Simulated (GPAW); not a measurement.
# IrRu (P4/mmm) in GPAW: further runs

The runs below take IrRu through optical spectrum, with PBE.

Program: GPAW 26.7.0. These are calculated values, not measurements. Logs are shortened: lines on timing, memory, paths and dates and some standing lists are left out, and cuts for length are marked. The log counts tension as positive stress, the text compression.

## 1. The structure

It takes space group P4/mmm (No. 123, tetragonal). The conventional cell has a = 2.776 Å, b = 2.776 Å, c = 3.926 Å, α = 90.00°, β = 90.00°, γ = 90.00°. Ru (site symmetry 4/mmm) is surrounded by 8 Ir at 2.78 Å and 4 Ru at 2.78 Å. Ir (site symmetry 4/mmm) has 8 Ru at 2.78 Å and 4 Ir at 2.78 Å as nearest neighbours.

The cell was built by a generator and needn't be a form met in nature.

## 2. Optical spectrum, PBE

Contents of run.py:

```python
from ase import Atoms
from ase.dft.bandgap import bandgap
from ase.io import write
from gpaw import GPAW, PW
from gpaw.response.df import DielectricFunction

atoms = Atoms(['Ru', 'Ir'],
              cell=[[2.7759496353, 0.0, 0.0],
                    [0.0, 2.7759496353, 0.0],
                    [0.0, 0.0, 3.9255632316]],
              scaled_positions=[[0.0, 0.0, 0.0],
                                [0.5, 0.5, 0.5]],
              pbc=True)

calc = GPAW(mode=PW(450),
            xc='PBE',
            kpts={'size': (8, 8, 6), 'gamma': True},
            occupations={'name': 'fermi-dirac', 'width': 0.05},
            nbands=29,
            convergence={'density': 1e-06},
            maxiter=150,
            txt='gpaw.txt')
atoms.calc = calc
energy = atoms.get_potential_energy()
calc.write('gs.gpw')
write('result.traj', atoms)
print(f'Energy: {energy:.6f} eV')
print('Fermi level:', round(calc.get_fermi_level(), 4), 'eV')
print(f'Gap: {bandgap(calc)[0]:.4f} eV, direct: {bandgap(calc, direct=True)[0]:.4f} eV')

dense = calc.fixed_density(kpts={'size': (17, 17, 12), 'gamma': True},
                           nbands=42, convergence={'bands': 36, 'eigenstates': 1e-7},
                           update_fermi_level=True, txt='dense.txt')
dense.write('dense.gpw', mode='all')

df = DielectricFunction('dense.gpw', frequencies={'type': 'nonlinear', 'domega0': 0.05, 'omega2': 10},
                        eta=0.1, ecut=50, nbands=36, rate='eta', txt='df.txt')
for direction in ['x', 'z']:
    df.get_dielectric_function(xc='RPA', direction=direction, filename=f'df_{direction}.csv')
```

Potentials or basis: GPAW PAW data sets (gpaw-data 1.2.1), pw.

Command:

```console
$ OMP_NUM_THREADS=1 python run.py
```

gpaw.txt:

```text
__  _  _
 | _ |_)|_||  |
 |__||  | ||/\| - 26.7.0

Input parameters:
  mode=PW(ecut=450.00000000000006),
  convergence={'density': 1e-06},
  kpts=MonkhorstPack(size=(8, 8, 6), gamma=True),
  maxiter=150,
  nbands=29,
  occupations=Occupations(name='fermi-dirac', width=0.05),
  xc=XC(name='PBE')

Diagonalizing LCAO Hamiltonian
Converting LCAO to pw mode
   .------.
  /|      |
 * |      |
 | | Ir   |
 | |      |
 | .------.
 |/      /
 Ru-----*

Atoms  # Å, Bohr magnetons
|   | symbol |        x |        y |        z |    initial magnetic moments |
|---|--------|----------|----------|----------|-----------------------------|
| 0 |     Ru | 0.000000 | 0.000000 | 0.000000 | ( 0.0000,  0.0000,  0.0000) |
| 1 |     Ir | 1.387975 | 1.387975 | 1.962782 | ( 0.0000,  0.0000,  0.0000) |

Unit cell  # Å
| periodic |        x |        y |        z |  lengths |    angles |
|----------|----------|----------|----------|----------|-----------|
|      yes | 2.775950 | 0.000000 | 0.000000 | 2.775950 | 90.000000 |
|      yes | 0.000000 | 2.775950 | 0.000000 | 2.775950 | 90.000000 |
|      yes | 0.000000 | 0.000000 | 3.925563 | 3.925563 | 90.000000 |

Number of symmetries: 16
Symmetry operations  # r_c * U_cc + t_c -> r_c
|    | kind |            matrix            |
|----|------|------------------------------|
|  0 |  E   |  1, 0, 0,  0, 1, 0,  0, 0, 1 |
|  1 |  σ   |  1, 0, 0,  0, 1, 0,  0, 0,-1 |
|  2 |  σ   |  1, 0, 0,  0,-1, 0,  0, 0, 1 |
|  3 |  C2  |  1, 0, 0,  0,-1, 0,  0, 0,-1 |
|  4 |  σ   |  0, 1, 0,  1, 0, 0,  0, 0, 1 |
|  5 |  C2  |  0, 1, 0,  1, 0, 0,  0, 0,-1 |
|  6 |  C4  |  0, 1, 0, -1, 0, 0,  0, 0, 1 |
|  7 |  S4  |  0, 1, 0, -1, 0, 0,  0, 0,-1 |
|  8 |  C4  |  0,-1, 0,  1, 0, 0,  0, 0, 1 |
|  9 |  S4  |  0,-1, 0,  1, 0, 0,  0, 0,-1 |
| 10 |  σ   |  0,-1, 0, -1, 0, 0,  0, 0, 1 |
| 11 |  C2  |  0,-1, 0, -1, 0, 0,  0, 0,-1 |
| 12 |  σ   | -1, 0, 0,  0, 1, 0,  0, 0, 1 |
| 13 |  C2  | -1, 0, 0,  0, 1, 0,  0, 0,-1 |
| 14 |  C2  | -1, 0, 0,  0,-1, 0,  0, 0, 1 |
| 15 |  i   | -1, 0, 0,  0,-1, 0,  0, 0,-1 |

BZ-sampling:
  Number of BZ points: 384
  Number of IBZ points: 60

  Monkhorst-Pack size: [8, 8, 6]
  Monkhorst-Pack shift: [0.0625, 0.0625, 0.08333333333333333]

K-points  # in reciprocal-cell coordinates
|     |                                coordinates |     weight |
|-----|--------------------------------------------|------------|
|   0 | (  0.00000000,   0.00000000,   0.00000000) | 0.00260417 |
|   1 | (  0.00000000,   0.00000000,   0.16666667) | 0.00520833 |
|   2 | (  0.00000000,   0.00000000,   0.33333333) | 0.00520833 |
|   3 | (  0.00000000,   0.00000000,   0.50000000) | 0.00260417 |
|   4 | (  0.12500000,   0.00000000,   0.00000000) | 0.01041667 |
|   5 | (  0.12500000,   0.00000000,   0.16666667) | 0.02083333 |
|   6 | (  0.12500000,   0.00000000,   0.33333333) | 0.02083333 |
|   7 | (  0.12500000,   0.00000000,   0.50000000) | 0.01041667 |
|   8 | (  0.12500000,   0.12500000,   0.00000000) | 0.01041667 |
|   9 | (  0.12500000,   0.12500000,   0.16666667) | 0.02083333 |
| ... |                                            |            |
|  59 | (  0.50000000,   0.50000000,   0.50000000) | 0.00260417 |

Plane wave coefficients: 684
Cutoff: 450.00000000000006 eV

Spin-components: 1 (collinear spins)
Bands:           29
Projectors:      12
Spin-degeneracy: 2
Datatype:        complex128

Parallelization:
  kpt:    1
  domain: 1
  band:   1

Density:
  Valence electrons: 31.0
  Components: 1
  Grid points: [14 14 20]
  Charge: 0.0  # |e|

Potential:
  Grid points: [14 14 20]

species:
  Ru:
    name:    Ruthenium
    Z:       44.0
    valence: 16
    core:    28
    charge:  0.0  # [|e|]
    compensation charges:
      type: gauss
      rc: 0.39  # [Å]
      lmax: 2
    cutoffs:
      filter: 2.16  # [Å]
      core: 1.30  # [Å]
    projectors
    | kind |    occ | energy [eV] | rcut [Å] |
    |------|--------|-------------|----------|
    |   4s |  2.000 |     -76.316 |    1.281 |
    |   5s |  1.000 |      -4.236 |    1.281 |
    |   4p |  6.000 |     -46.423 |    1.286 |
    |   5p |  0.000 |      -0.913 |    1.286 |
    |   4d |  7.000 |      -5.203 |    1.254 |
    |    d |        |      22.008 |    1.254 |

    Using partial waves for Ru as LCAO basis

  Ir:
    name:    Iridium
    Z:       77.0
    valence: 15
    core:    62
    charge:  0.0  # [|e|]
    compensation charges:
      type: gauss
      rc: 0.40  # [Å]
      lmax: 2
    cutoffs:
      filter: 2.40  # [Å]
      core: 2.36  # [Å]
    projectors
    | kind |    occ | energy [eV] | rcut [Å] |
    |------|--------|-------------|----------|
    |   6s |  2.000 |      -6.307 |    1.296 |
    |   5p |  6.000 |     -54.741 |    1.328 |
    |   6p |  0.000 |      -1.224 |    1.328 |
    |   5d |  7.000 |      -7.169 |    1.286 |
    |    s |        |      20.905 |    1.296 |
    |    d |        |      20.043 |    1.286 |

    Using partial waves for Ir as LCAO basis

Reference energy: -607729.974318  # eV

eigensolver:
  PPCG
  Converge bands: occupied
  niter=2

density mixing:
  MSR1-Mixer
  Pratt-step length: 0.05
  Maximum mixing coefficient: 0.75
  Old densities: 10
  SVD Regularization: 0.005
  Good broyden scale: 1.0
  Trust region scale: 1.0
  Backstep threshold: 4.0
  History deletion threshold: 6.0
  Fourier metric: weight=20.0, sigma=0.015

occupation numbers:
  Fermi-Dirac:
    width: 0.0500  # eV

poisson solver:
  ecut: 3600.0000000000005  # eV

xc functional:
  name: PBE with 2 nearest neighbor stencil

convergence criteria:
- Maximum integral of absolute [dens]ity change: 1e-06 electrons / valence electron
- Maximum [total energy] change in last 3 cyles: 0.0005 eV / valence electron
- Maximum integral of absolute [eigenst]ate change: 4e-08 eV^2 / valence electron
maximum number of iterations: 150

SCF iterations
|iter     | |      energy | eigst |  dens |
|---------|-|-------------|-------|-------|
|iter:   1| |  -20.268512 | -0.01 |       |
|iter:   2| |  -19.547126 | -2.54 | -1.08 |
|iter:   3| |  -18.865936 | -2.46 | -1.22 |
|iter:   4| |  -18.737009 | -2.63 | -1.51 |
|iter:   5| |  -18.729820 | -3.73 | -1.91 |
|iter:   6| |  -18.736550c| -3.32 | -2.26 |
|iter:   7| |  -18.735419c| -4.93 | -2.59 |
|iter:   8| |  -18.735426c| -6.19 | -3.62 |
|iter:   9| |  -18.735427c| -7.13 | -3.94 |
|iter:  10| |  -18.735428c| -8.25c| -4.54 |
|iter:  11| |  -18.735428c| -8.49c| -5.31 |
|iter:  12| |  -18.735428c| -9.17c| -5.96 |
|iter:  13| |  -18.735428c| -9.83c| -6.89c|

Converged in 13 steps
Energy contributions relative to reference atoms: (reference = -607729.974318)

Energy contributions:
  Kinetic:         -14.837649
  Coulomb:           8.670387
  Zero:             -0.379858
  External:          0.000000
  Xc:              -12.178685
  Entropy:          -0.019245
  Spinorbit:         0.000000
  ----------------------------
  Free energy:     -18.745051
  Extrapolated:    -18.735428

dipole moment: (-9.698356, -9.698356, -13.714770)  # |e|*Ang

Fermi level: 12.479
Eigenvalues  # (at kpt = [0.000, 0.000, 0.000])
| band index |      eig [eV] | occ [0-2] |
|------------|---------------|-----------|
|          0 |       -60.474 |     2.000 |
|        ... |               |           |
|          7 |         3.526 |     2.000 |
|          8 |         6.232 |     2.000 |
|          9 |         6.561 |     2.000 |
|         10 |         9.626 |     2.000 |
|         11 |         9.626 |     2.000 |
|         12 |         9.700 |     2.000 |
[... 8 lines left out ...]
|         21 |        24.544 |     0.000 |
|         22 |        27.214 |     0.000 |
|        ... |               |           |
|         28 |        37.332 |     0.000 |

No gap
No difference between direct/indirect transitions
# Writing to gs.gpw (mode='')
```

Run time: 3.7 min. Hardware: 1 thread of Arm Neoverse V1, shared host; peak memory 0.52 GiB.

What came out:

```yaml
Free_energy: -18.7451 eV
Band_gap_on_the_k_mesh: none (metal or under the smearing width)
```

Dielectric function (mean over the directions given):
| energy (eV) | real part | imaginary part |
| --- | --- | --- |
| 0.67 | -92.75 | 76.46 |
| 1.54 | -20.24 | 44.18 |
| 2.54 | -13.23 | 22.57 |
| 3.56 | -13.29 | 14.92 |
| 4.44 | -8.71 | 5.65 |
| 5.38 | -4.69 | 4.30 |
| 6.39 | -2.45 | 3.14 |
| 7.38 | -1.72 | 3.34 |
| 8.25 | -0.75 | 2.81 |
| 9.27 | -0.26 | 2.78 |
| 10.26 | -1.00 | 3.10 |
| 11.31 | -0.67 | 2.12 |
| 12.19 | -0.49 | 1.92 |
| 13.24 | -0.11 | 1.62 |
| 14.22 | 0.01 | 1.54 |
| 15.26 | 0.16 | 1.52 |
| 16.21 | 0.47 | 1.39 |
| 17.36 | 0.90 | 1.97 |
| 18.58 | 0.14 | 2.31 |
| 19.87 | -0.82 | 1.33 |

Caveat: the intraband term hangs on this k mesh; the long-wavelength limit can be off by several per cent where d states take part; independent-particle spectra lack excitons.

## 3. Optical spectrum, PBE

This run uses another cell than the first one, of 14.83 Å³/atom, 0.980 times its volume.

run.py, as its differences from that of step 2:

```diff
@@ -7,5 +7,5 @@
 atoms = Atoms(['Ru', 'Ir'],
-              cell=[[2.7759496353, 0.0, 0.0],
-                    [0.0, 2.7759496353, 0.0],
-                    [0.0, 0.0, 3.9255632316]],
+              cell=[[2.75768628, 0.0, 0.0],
+                    [0.0, 2.75768628, 0.0],
+                    [0.0, 0.0, 3.89973641]],
               scaled_positions=[[0.0, 0.0, 0.0],
```

Potentials or basis: GPAW PAW data sets (gpaw-data 1.2.1), pw.

Command:

```console
$ OMP_NUM_THREADS=1 python run.py
```

gpaw.txt:

```text
__  _  _
 | _ |_)|_||  |
 |__||  | ||/\| - 26.7.0

Input parameters:
  mode=PW(ecut=450.00000000000006),
  convergence={'density': 1e-06},
  kpts=MonkhorstPack(size=(8, 8, 6), gamma=True),
  maxiter=150,
  nbands=29,
  occupations=Occupations(name='fermi-dirac', width=0.05),
  xc=XC(name='PBE')

Diagonalizing LCAO Hamiltonian
Converting LCAO to pw mode
   .------.
  /|      |
 * |      |
 | | Ir   |
 | |      |
 | .------.
 |/      /
 Ru-----*

Atoms  # Å, Bohr magnetons
|   | symbol |        x |        y |        z |    initial magnetic moments |
|---|--------|----------|----------|----------|-----------------------------|
| 0 |     Ru | 0.000000 | 0.000000 | 0.000000 | ( 0.0000,  0.0000,  0.0000) |
| 1 |     Ir | 1.378843 | 1.378843 | 1.949868 | ( 0.0000,  0.0000,  0.0000) |

Unit cell  # Å
| periodic |        x |        y |        z |  lengths |    angles |
|----------|----------|----------|----------|----------|-----------|
|      yes | 2.757686 | 0.000000 | 0.000000 | 2.757686 | 90.000000 |
|      yes | 0.000000 | 2.757686 | 0.000000 | 2.757686 | 90.000000 |
|      yes | 0.000000 | 0.000000 | 3.899736 | 3.899736 | 90.000000 |

Number of symmetries: 16
Symmetry operations  # r_c * U_cc + t_c -> r_c
|    | kind |            matrix            |
|----|------|------------------------------|
|  0 |  E   |  1, 0, 0,  0, 1, 0,  0, 0, 1 |
|  1 |  σ   |  1, 0, 0,  0, 1, 0,  0, 0,-1 |
|  2 |  σ   |  1, 0, 0,  0,-1, 0,  0, 0, 1 |
|  3 |  C2  |  1, 0, 0,  0,-1, 0,  0, 0,-1 |
[... 121 lines left out ...]
  Old densities: 10
  SVD Regularization: 0.005
  Good broyden scale: 1.0
  Trust region scale: 1.0
  Backstep threshold: 4.0
  History deletion threshold: 6.0
  Fourier metric: weight=20.0, sigma=0.015

occupation numbers:
  Fermi-Dirac:
    width: 0.0500  # eV

poisson solver:
  ecut: 3600.0000000000005  # eV

xc functional:
  name: PBE with 2 nearest neighbor stencil

convergence criteria:
- Maximum integral of absolute [dens]ity change: 1e-06 electrons / valence electron
- Maximum [total energy] change in last 3 cyles: 0.0005 eV / valence electron
- Maximum integral of absolute [eigenst]ate change: 4e-08 eV^2 / valence electron
maximum number of iterations: 150

SCF iterations
|iter     | |      energy | eigst |  dens |
|---------|-|-------------|-------|-------|
|iter:   1| |  -20.306631 | +0.01 |       |
|iter:   2| |  -19.615337 | -2.55 | -1.09 |
|iter:   3| |  -18.923802 | -2.45 | -1.22 |
|iter:   4| |  -18.800408 | -2.66 | -1.52 |
|iter:   5| |  -18.793686 | -3.74 | -1.92 |
|iter:   6| |  -18.800023c| -3.32 | -2.28 |
|iter:   7| |  -18.799118c| -5.00 | -2.65 |
|iter:   8| |  -18.799125c| -6.23 | -3.63 |
|iter:   9| |  -18.799126c| -7.21 | -3.95 |
|iter:  10| |  -18.799126c| -8.26c| -4.57 |
|iter:  11| |  -18.799126c| -8.47c| -5.32 |
|iter:  12| |  -18.799126c| -9.21c| -6.04c|

Converged in 12 steps
Energy contributions relative to reference atoms: (reference = -607729.974318)

Energy contributions:
  Kinetic:         -10.995452
  Coulomb:           5.427484
  Zero:             -0.386474
  External:          0.000000
  Xc:              -12.835320
  Entropy:          -0.018730
  Spinorbit:         0.000000
  ----------------------------
  Free energy:     -18.808491
  Extrapolated:    -18.799126

dipole moment: (-9.636323, -9.636323, -13.627047)  # |e|*Ang

Fermi level: 12.851
Eigenvalues  # (at kpt = [0.000, 0.000, 0.000])
| band index |      eig [eV] | occ [0-2] |
|------------|---------------|-----------|
|          0 |       -60.135 |     2.000 |
|        ... |               |           |
|          7 |         3.736 |     2.000 |
|          8 |         6.424 |     2.000 |
|          9 |         6.757 |     2.000 |
|         10 |         9.911 |     2.000 |
|         11 |         9.911 |     2.000 |
|         12 |         9.987 |     2.000 |
[... 8 lines left out ...]
|         21 |        25.030 |     0.000 |
|         22 |        27.577 |     0.000 |
|        ... |               |           |
|         28 |        37.858 |     0.000 |

No gap
No difference between direct/indirect transitions
# Writing to gs.gpw (mode='')
```

stdout:

```text
Energy: -18.799126 eV
Fermi level: 12.8506 eV
Gap: 0.0000 eV, direct: 0.0000 eV
```

Wall time 3.7 min (1 thread of Arm Neoverse V1, shared host); peak memory 0.52 GiB.

Results:

```
Free energy            : -18.8085 eV
Band gap on the k mesh : none (metal or under the smearing width)
```

Dielectric function (mean over the directions given):
| energy (eV) | real part | imaginary part |
| --- | --- | --- |
| 0.67 | -100.00 | 75.77 |
| 1.04 | -36.16 | 53.83 |
| 1.54 | -18.98 | 44.97 |
| 2.00 | -14.87 | 32.22 |
| 2.54 | -13.99 | 23.05 |
| 2.91 | -12.64 | 19.89 |
| 3.43 | -11.27 | 16.92 |
| 3.89 | -12.34 | 10.56 |
| 4.44 | -9.66 | 5.94 |
| 4.79 | -7.16 | 4.74 |
| 5.31 | -4.97 | 4.42 |
| 5.76 | -4.09 | 3.91 |
| 6.31 | -3.03 | 3.35 |
| 6.79 | -2.10 | 2.99 |
| 7.12 | -1.27 | 3.17 |
| 7.63 | -1.61 | 3.13 |
| 8.16 | -0.89 | 2.48 |
| 8.71 | -0.34 | 2.91 |
| 9.08 | -0.57 | 2.77 |
| 9.56 | -0.09 | 2.87 |
| 10.06 | -0.41 | 3.36 |
| 10.57 | -0.96 | 3.04 |
| 10.88 | -0.97 | 2.56 |
| 11.41 | -0.75 | 2.08 |
| 11.96 | -0.63 | 1.95 |
| 12.42 | -0.46 | 1.95 |
| 12.88 | -0.32 | 1.67 |
| 13.36 | -0.09 | 1.66 |
| 13.85 | 0.03 | 1.69 |
| 14.35 | -0.04 | 1.59 |
| 14.86 | 0.13 | 1.48 |
| 15.26 | 0.23 | 1.63 |
| 15.80 | 0.27 | 1.46 |
| 16.36 | 0.48 | 1.44 |
| 16.93 | 0.79 | 1.54 |
| 17.36 | 0.89 | 1.98 |
| 17.96 | 0.45 | 2.44 |
| 18.58 | 0.11 | 2.25 |
| 19.22 | -0.34 | 2.53 |
| 19.87 | -0.97 | 1.55 |

Caveat: the intraband term hangs on this k mesh; the long-wavelength limit can be off by several per cent where d states take part; independent-particle spectra lack excitons. The run has no spin-orbit coupling, so splittings on Ir are missing.
